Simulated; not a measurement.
# ZnSe (CsCl type): Wannier runs under varied settings

Aim: run 3 Wannier inputs for ZnSe (CsCl type) as typed, and read from each log whether it ends well.

Computed with an electronic-structure code (plane waves, PAW; the settings change from run to run, as each input shows, unless a step's input says otherwise).

**1. The starting structure**

Symmetry: Pm-3m, No. 221, cubic system. The conventional cell has a = 3.325 Å, b = 3.325 Å, c = 3.325 Å, α = 90.00°, β = 90.00°, γ = 90.00°. Zn (site symmetry m-3m) has 8 Se at 2.88 Å in its first shell of neighbours. Se (site symmetry m-3m) is surrounded by 8 Zn at 2.88 Å.

Coordinates:

```
CELL_PARAMETERS angstrom
3.32515 0.00000 0.00000
0.00000 3.32515 0.00000
0.00000 0.00000 3.32515
ATOMIC_POSITIONS crystal
Zn 0.00000 0.00000 0.00000
Se 0.50000 0.50000 0.50000
```

The cell was relaxed beforehand with r2SCAN; those runs aren't shown.

**2. Try 1**

Contents of input.yaml:

```yaml
crystal:
  lattice:
    - [3.3251530431, 0.0, 0.0]
    - [0.0, 3.3251530431, 0.0]
    - [0.0, 0.0, 3.3251530431]
  atoms:
    - { symbol: Zn, position: [0.0, 0.0, 0.0] }
    - { symbol: Se, position: [0.5, 0.5, 0.5] }
kpoints:
  mp_grid: { grid: [6, 6, 6] }
  band_path:
    path:
      - [[0.0, 0.0, 0.0], [3.590931392747e-51, 0.5, -5.589496429227e-86], [0.5, 0.5, 2.141466279937e-51], [0.0, 0.0, 0.0], [0.5, 0.5, 0.5], [3.590931392747e-51, 0.5, -5.589496429227e-86]]
      - [[0.5, 0.5, 0.5], [0.5, 0.5, 2.141466279937e-51]]
    npoints: 10
hamiltonian:
  xc: pbe
scf:
  occupations: { method: fermi_dirac, width: 0.02 }
  n_extra_bands: 8
output:
  forces: false
  stress: false
  eigenvalues: true
  wannier:
    kmesh: [6, 6, 6]
    projections: [{ species: Zn, l: d, shell: 3 }, { species: Se, l: p, shell: 4 }]
    minimise: true
    write_hr: true
    conv_tol: 1.0e-08
    max_iter: 3000
    disentanglement: { window: [0.83, 19.83], frozen_window: [4.83, 11.83] }
```

Launch:

```console
> dft run input.yaml --threads 4 --pin off --max-ram 3686MiB --backend cpu --events-out ev --progress --plain --runs-dir out
```

What it wrote:

```text
Warning: RAYON_NUM_THREADS=4 ignored (pool sized by the plan → 4); use --threads N
scf.n_extra_bands = 8 over 14 filled bands (N_el = 28.0): the run solves 22 bands
Engine: dft, aarch64-unknown-linux-gnu
Pseudopotentials: kind: paw
Pseudopotential: Zn, paw, valence charge 12, recommended cutoff 420 eV (normal), Zn.paw
Pseudopotential: Se, paw, valence charge 16, recommended cutoff 420 eV (normal), Se.paw
Functional definition: PBE
  parameter kappa = 0.804
  parameter beta = 0.06672455060314922
  exchange = pbe_x(kappa = kappa, mu = beta*pi^2/3)
  correlation = pbe_c(beta = beta)
Crystal: 2 atoms, lattice volume = 36.765 Å³
Basis set: ecut = 420 eV, 739 PW (Γ)
Bands: 22, of which v1, the nominal top of the filled ones, is band 14 counted from 1 (13 counted from 0)
Symmetry: 48 space group operations
Space group: Pm-3m (ITA 221), of the structure as read, at distance tolerance 3.3e-5 Å
k-points: 20 of 216
Non-local potential: Zn, projectors of the file, l = 0: 2, l = 1: 2, l = 2: 3, l = 3: 1
Non-local potential: Se, projectors of the file, l = 0: 2, l = 1: 2, l = 2: 3, l = 3: 1
PAW form: soft (Blöchl's): semilocal exchange-correlation on the pseudo side does not see the compensation charge
PAW one-centre angular grid: Zn, 590 points (default); XC on 64 Gauss nodes
PAW one-centre angular grid: Se, 590 points (default); XC on 64 Gauss nodes
Initial density: superposition of atomic densities (neutral atoms: chi_scale 0, normalization atom), corrected by the library's trained network
Initial wavefunctions: pseudopotential atomic-orbital guess
Functional: x = pbe(κ = 0.804, μ = 0.2195149727645171), c = pbe(β = 0.06672455060314922)
SCF iter   1: F=—  HF=-8787.872005 eV  |F-HF|=—  |Δ(HF+E_count)|=         —  Δρ=1.80e-3  dr2=1.77e-3  ethr=1.77e-3  ⟨swp⟩=5.8  Hψ=2068  notcnv=0  defer=1
preconditioner: auto → none  [insulator: Δε(μ)=0.158 eV  Ē_g=15.600 eV  σ=0.020 eV  W_gap=0.71  n_scr=6 (ndim 8)  ℏωp=26.0 eV  f_vac=0.000  D(μ)=2.30/eV (n_scr^D=26)  ε∞_Penn≈3.8]
SCF iter   2: F=—  HF=-8787.871890 eV  |F-HF|=—  |Δ(HF+E_count)|=   1.14e-4  Δρ=1.73e-3  dr2=4.71e-4  ethr=6.31e-6  ⟨swp⟩=2.0  Hψ=881  notcnv=0  defer=48
SCF iter   3: F=—  HF=-8787.871712 eV  |F-HF|=—  |Δ(HF+E_count)|=   1.79e-4  Δρ=4.59e-4  dr2=3.90e-5  ethr=1.68e-6  ⟨swp⟩=2.0  Hψ=633  notcnv=0  defer=48
SCF iter   4: F=—  HF=-8787.871748 eV  |F-HF|=—  |Δ(HF+E_count)|=   3.63e-5  Δρ=1.40e-4  dr2=3.45e-6  ethr=1.39e-7  ⟨swp⟩=1.9  Hψ=483  notcnv=0  defer=48
SCF iter   5: F=—  HF=-8787.871754 eV  |F-HF|=—  |Δ(HF+E_count)|=   5.70e-6  Δρ=8.19e-5  dr2=1.58e-6  ethr=1.23e-8  ⟨swp⟩=2.0  Hψ=658  notcnv=0  defer=48
SCF iter   6: F=—  HF=-8787.871753 eV  |F-HF|=—  |Δ(HF+E_count)|=   5.09e-7  Δρ=2.31e-5  dr2=1.24e-7  ethr=5.65e-9  ⟨swp⟩=2.4  Hψ=611  notcnv=0  defer=48
SCF iter   7: F=-8787.871753 eV  HF=-8787.871753 eV  |F-HF|=4.03e-9  |Δ(HF+E_count)|=   4.69e-8  Δρ=4.01e-6  dr2=4.32e-9  ethr=3.57e-10  ⟨swp⟩=6.0  Hψ=1325  notcnv=0
SCF 1 converged in 7 iterations: F = -8787.871753 eV  dr2 = 4.32e-9
NSCF: frozen V_eff on 62 k-points
NSCF: frozen V_eff on 23 k-points
WARN: eigensolver did not converge in 2 slots of this pass, the one above among them; of largest residual over every band (k=20): 1 band(s) unlocked (lowest unlocked band 21, counted from 0; max residual 1.70e-5 eV among the unlocked bands, 1.70e-5 eV over every band); of lowest unlocked band (k=3): band 21
the Wannier pass solved 23 of the 216 points of its mesh, and has the states at the others by symmetry: states obtained by the crystal's operations at points that were solved too leave a residual of 2.94e-13 eV (read by the count's bands and the next), within 4.76e-6 eV
SCF converged after 7 iterations
Free energy (F): -8787.871753 eV
Harris-Foulkes:  -8787.871753 eV  (|F-HF|=4.03e-9)
Internal energy: -8787.869065 eV  (E = F + TS)
E sigma→0 (E₀):  -8787.870409 eV
Entropy (-TS):   -0.002689 eV (-1.344 meV/atom)
Fermi energy:    10.479030 eV
--- Per-component energies (eV) ---
  E_band       = -298.737180
  E_kinetic    = 248.602857
  E_local      = -3665.275688  (includes V_loc(G=0)·N_el)
  E_nonlocal   = 20.688053
  E_hartree    = 1714.050623
  E_xc         = -240.412937
  E_vxc        = -148.858773  (∫ρ·V_xc dr)
  E_paw        = -3741.347919  (= ΣΔE_a)
  E_vpaw       = -181.998123  (= ΣTr[D̂ρ^β])
  E_aug_tail   = -0.000997  (compensation charges beyond the density's cutoff)
  E_ewald      = -3124.173057
  E_smearing   = -0.002689  (= −TS)
  E_closure    = -0.000000  (closes the sum)
  Σ components = -8787.871753   (vs F -8787.871753, Δ=0.00e0)
--- Band table (eV; the first three rows and the last of 20) ---
  k-point 0: bands = ["-37.3679", "-37.3679", "-37.3649", "-37.3649", "-37.3649", "-4.1450", "3.4140", "3.4140", "3.7140", "3.7140", "3.7140", "9.2900", "9.2900", "9.2900", "9.3051", "16.3081", "16.3081", "21.7263", "21.7263", "21.7263", "26.1738", "26.1738"]
  k-point 1: bands = ["-37.3678", "-37.3670", "-37.3651", "-37.3651", "-37.3648", "-3.9001", "3.4258", "3.4277", "3.6655", "3.6655", "3.7173", "6.6980", "9.5893", "9.5893", "11.1202", "16.5798", "17.6167", "20.3024", "20.3024", "20.7355", "25.3646", "26.2999"]
  k-point 2: bands = ["-37.3678", "-37.3655", "-37.3655", "-37.3652", "-37.3648", "-3.3009", "3.2012", "3.4495", "3.5745", "3.5745", "3.7239", "4.6711", "10.2950", "10.2950", "12.4726", "16.5950", "17.3326", "18.1152", "18.1152", "22.4665", "23.5242", "26.8761"]
  k-point 19: bands = ["-37.3665", "-37.3665", "-37.3665", "-37.3625", "-37.3625", "-1.0602", "3.1161", "3.1161", "3.1161", "3.8348", "3.8348", "7.7708", "7.7708", "7.7708", "11.5495", "11.5495", "11.5495", "11.6677", "29.7329", "29.7329", "29.7329", "31.9818"]
Error: a combination of the trial orbitals is all but absent from the optimal subspace at ik = 0: its weight there is 1.8e-15 of the largest combination's or less, which the computation cannot tell from zero, so that the projections give no starting gauge (the trial orbitals are those of output.wannier.projections, and ik = 0 is k-point 1 of the .win and .amn files); move output.wannier.disentanglement.frozen_window, whose bands are always kept in the subspace
```

Wall time 7.7 s (4 threads of Arm Neoverse V2, shared host); peak memory 0.33 GiB.

**Diagnosis.** It ended in an error. Some combination of the trial orbitals has almost no weight, at one k point, in the states chosen from the window. Fix: choose trial orbitals that match the bands, or move the windows as the message advises.

**3. Try 2**

input.yaml, as its differences from that of step 2:

```diff
@@ -19,3 +19,3 @@
   occupations: { method: fermi_dirac, width: 0.02 }
-  n_extra_bands: 8
+  n_extra_bands: 6
 output:
@@ -26,3 +26,3 @@
     kmesh: [6, 6, 6]
-    projections: [{ species: Zn, l: d, shell: 3 }, { species: Se, l: p, shell: 4 }]
+    projections: [{ species: Zn, l: f }]
     minimise: true
@@ -30,3 +30,2 @@
     conv_tol: 1.0e-08
-    max_iter: 3000
-    disentanglement: { window: [0.83, 19.83], frozen_window: [4.83, 11.83] }
+    max_iter: 1000
```

Launch:

```console
> dft run input.yaml --threads 4 --pin off --max-ram 3686MiB --backend cpu --events-out ev --progress --plain --runs-dir out
```

What it wrote:

```text
Error: inconsistent input (output.wannier.projections): the file of Zn doesn't list 4f, and it can't be added: PBE doesn't bind the shell 4f of the free atom, whose level lies at +1.11 eV. Type an atom or ion with it (hamiltonian.pseudopotentials.projection_atoms), take another file or name another shell
```

It took 0.07 s on 4 threads of Arm Neoverse V2, shared host; peak memory 0.079 GiB.

Diagnosis: Refused before any calculation. F orbitals are asked of an element that binds none here. Fix: project on valence shells.

**4. Try 3**

input.yaml, as its differences from that of step 3:

```diff
@@ -19,3 +19,3 @@
   occupations: { method: fermi_dirac, width: 0.02 }
-  n_extra_bands: 6
+  n_extra_bands: 8
 output:
@@ -26,3 +26,3 @@
     kmesh: [6, 6, 6]
-    projections: [{ species: Zn, l: f }]
+    projections: [{ species: Zn, l: d, shell: 3 }, { species: Se, l: p, shell: 4 }]
     minimise: true
@@ -31 +31,2 @@
     max_iter: 1000
+    disentanglement: { window: [-14.85, 22.39], frozen_window: [8.04, 10.44] }
```

Launch:

```console
> dft run input.yaml --threads 4 --pin off --max-ram 3686MiB --backend cpu --events-out ev --progress --plain --runs-dir out
```

What it wrote:

```text
Warning: RAYON_NUM_THREADS=4 ignored (pool sized by the plan → 4); use --threads N
scf.n_extra_bands = 8 over 14 filled bands (N_el = 28.0): the run solves 22 bands
[... 9 set-up lines as earlier in the session ...]
Crystal: 2 atoms, lattice volume = 36.765 Å³
Basis set: ecut = 420 eV, 739 PW (Γ)
Bands: 22, of which v1, the nominal top of the filled ones, is band 14 counted from 1 (13 counted from 0)
[... 2 set-up lines as earlier in the session ...]
k-points: 20 of 216
[... 8 set-up lines as earlier in the session ...]
SCF iter   1: F=—  HF=-8787.872005 eV  |F-HF|=—  |Δ(HF+E_count)|=         —  Δρ=1.80e-3  dr2=1.77e-3  ethr=1.77e-3  ⟨swp⟩=5.8  Hψ=2068  notcnv=0  defer=1
preconditioner: auto → none  [insulator: Δε(μ)=0.158 eV  Ē_g=15.600 eV  σ=0.020 eV  W_gap=0.71  n_scr=6 (ndim 8)  ℏωp=26.0 eV  f_vac=0.000  D(μ)=2.30/eV (n_scr^D=26)  ε∞_Penn≈3.8]
SCF iter   2: F=—  HF=-8787.871890 eV  |F-HF|=—  |Δ(HF+E_count)|=   1.14e-4  Δρ=1.73e-3  dr2=4.71e-4  ethr=6.31e-6  ⟨swp⟩=2.0  Hψ=881  notcnv=0  defer=48
SCF iter   3: F=—  HF=-8787.871712 eV  |F-HF|=—  |Δ(HF+E_count)|=   1.79e-4  Δρ=4.59e-4  dr2=3.90e-5  ethr=1.68e-6  ⟨swp⟩=2.0  Hψ=633  notcnv=0  defer=48
SCF iter   4: F=—  HF=-8787.871748 eV  |F-HF|=—  |Δ(HF+E_count)|=   3.63e-5  Δρ=1.40e-4  dr2=3.45e-6  ethr=1.39e-7  ⟨swp⟩=1.9  Hψ=483  notcnv=0  defer=48
SCF iter   5: F=—  HF=-8787.871754 eV  |F-HF|=—  |Δ(HF+E_count)|=   5.70e-6  Δρ=8.19e-5  dr2=1.58e-6  ethr=1.23e-8  ⟨swp⟩=2.0  Hψ=658  notcnv=0  defer=48
SCF iter   6: F=—  HF=-8787.871753 eV  |F-HF|=—  |Δ(HF+E_count)|=   5.09e-7  Δρ=2.31e-5  dr2=1.24e-7  ethr=5.65e-9  ⟨swp⟩=2.4  Hψ=611  notcnv=0  defer=48
SCF iter   7: F=-8787.871753 eV  HF=-8787.871753 eV  |F-HF|=4.03e-9  |Δ(HF+E_count)|=   4.69e-8  Δρ=4.01e-6  dr2=4.32e-9  ethr=3.57e-10  ⟨swp⟩=6.0  Hψ=1325  notcnv=0
SCF 1 converged in 7 iterations: F = -8787.871753 eV  dr2 = 4.32e-9
NSCF: frozen V_eff on 62 k-points
NSCF: frozen V_eff on 23 k-points
WARN: eigensolver did not converge in 2 slots of this pass, the one above among them; of largest residual over every band (k=20): 1 band(s) unlocked (lowest unlocked band 21, counted from 0; max residual 1.70e-5 eV among the unlocked bands, 1.70e-5 eV over every band); of lowest unlocked band (k=3): band 21
the Wannier pass solved 23 of the 216 points of its mesh, and has the states at the others by symmetry: states obtained by the crystal's operations at points that were solved too leave a residual of 2.94e-13 eV (read by the count's bands and the next), within 4.76e-6 eV
NSCF: frozen V_eff on 23 k-points
the Wannier pass solved 23 of the 216 points of its mesh, and has the states at the others by symmetry: states obtained by the crystal's operations at points that were solved too leave a residual of 6.51e-13 eV (read by the count's bands and the next), within 4.76e-6 eV
SCF converged after 7 iterations
Free energy (F): -8787.871753 eV
Harris-Foulkes:  -8787.871753 eV  (|F-HF|=4.03e-9)
Internal energy: -8787.869065 eV  (E = F + TS)
E sigma→0 (E₀):  -8787.870409 eV
Entropy (-TS):   -0.002689 eV (-1.344 meV/atom)
Fermi energy:    10.479030 eV
--- Per-component energies (eV) ---
  E_band       = -298.737180
  E_kinetic    = 248.602857
  E_local      = -3665.275688  (includes V_loc(G=0)·N_el)
  E_nonlocal   = 20.688053
  E_hartree    = 1714.050623
  E_xc         = -240.412937
  E_vxc        = -148.858773  (∫ρ·V_xc dr)
  E_paw        = -3741.347919  (= ΣΔE_a)
  E_vpaw       = -181.998123  (= ΣTr[D̂ρ^β])
  E_aug_tail   = -0.000997  (compensation charges beyond the density's cutoff)
  E_ewald      = -3124.173057
  E_smearing   = -0.002689  (= −TS)
  E_closure    = -0.000000  (closes the sum)
  Σ components = -8787.871753   (vs F -8787.871753, Δ=0.00e0)
--- Band table (eV; the first three rows and the last of 20) ---
  k-point 0: bands = ["-37.3679", "-37.3679", "-37.3649", "-37.3649", "-37.3649", "-4.1450", "3.4140", "3.4140", "3.7140", "3.7140", "3.7140", "9.2900", "9.2900", "9.2900", "9.3051", "16.3081", "16.3081", "21.7263", "21.7263", "21.7263", "26.1738", "26.1738"]
  k-point 1: bands = ["-37.3678", "-37.3670", "-37.3651", "-37.3651", "-37.3648", "-3.9001", "3.4258", "3.4277", "3.6655", "3.6655", "3.7173", "6.6980", "9.5893", "9.5893", "11.1202", "16.5798", "17.6167", "20.3024", "20.3024", "20.7355", "25.3646", "26.2999"]
  k-point 2: bands = ["-37.3678", "-37.3655", "-37.3655", "-37.3652", "-37.3648", "-3.3009", "3.2012", "3.4495", "3.5745", "3.5745", "3.7239", "4.6711", "10.2950", "10.2950", "12.4726", "16.5950", "17.3326", "18.1152", "18.1152", "22.4665", "23.5242", "26.8761"]
  k-point 19: bands = ["-37.3665", "-37.3665", "-37.3665", "-37.3625", "-37.3625", "-1.0602", "3.1161", "3.1161", "3.1161", "3.8348", "3.8348", "7.7708", "7.7708", "7.7708", "11.5495", "11.5495", "11.5495", "11.6677", "29.7329", "29.7329", "29.7329", "31.9818"]
Error: a combination of the trial orbitals is all but absent from the optimal subspace at ik = 0: its weight there is 1.8e-15 of the largest combination's or less, which the computation cannot tell from zero, so that the projections give no starting gauge (the trial orbitals are those of output.wannier.projections, and ik = 0 is k-point 1 of the .win and .amn files); move output.wannier.disentanglement.frozen_window, whose bands are always kept in the subspace
```

It took 2.5 s on 4 threads of Arm Neoverse V2, shared host; peak memory 0.4 GiB.

Diagnosis: The run stopped with an error. Some combination of the trial orbitals has almost no weight, at one k point, in the states chosen from the window. Fix: choose trial orbitals that match the bands, or move the windows as the message advises.

**5. How the runs ended**

```tsv
try	settings	ended	fault	time
1	PBE, 8 functions, 6×6×6, window 0.83 to 19.83 eV, frozen 4.83 to 11.83 eV	stopped by an error	some combination of the trial orbitals has almost no weight, at one k point, in the states chosen from the window	7.7 s
2	PBE, 7 functions, 6×6×6	refused	f orbitals are asked of an element that binds none here	0.07 s
3	PBE, 8 functions, 6×6×6, window -14.85 to 22.39 eV, frozen 8.04 to 10.44 eV	stopped by an error	some combination of the trial orbitals has almost no weight, at one k point, in the states chosen from the window	2.5 s
```

**Reading.** 2 stopped by an error, 1 refused. No run passed without a fault or warning, so no result is quoted.
